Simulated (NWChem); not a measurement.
```json
[
 {"": "A", "SMILES": "C=CCC", "formula": "C4H8", "geometry optimised at": "PBE0/def2-SVP"},
 {"": "B", "SMILES": "C1COCO1", "formula": "C3H6O2", "geometry optimised at": "B3LYP/6-31G* (spherical d)"},
 {"": "C", "SMILES": "C(C=O)OC", "formula": "C3H6O2", "geometry optimised at": "B3LYP/6-31G* (spherical d)"},
 {"": "D", "SMILES": "C1CC1C", "formula": "C4H8", "geometry optimised at": "PBE0/def2-SVP"}
]
```

Problem. Rank by dipole moment, lowest first, as NWChem gives it at B3LYP/def2-TZVP. Flexible species stand in one conformer each, which need not be the lowest.

Solution. D (0.14 D), A (0.41 D), B (1.19 D), C (2.14 D)
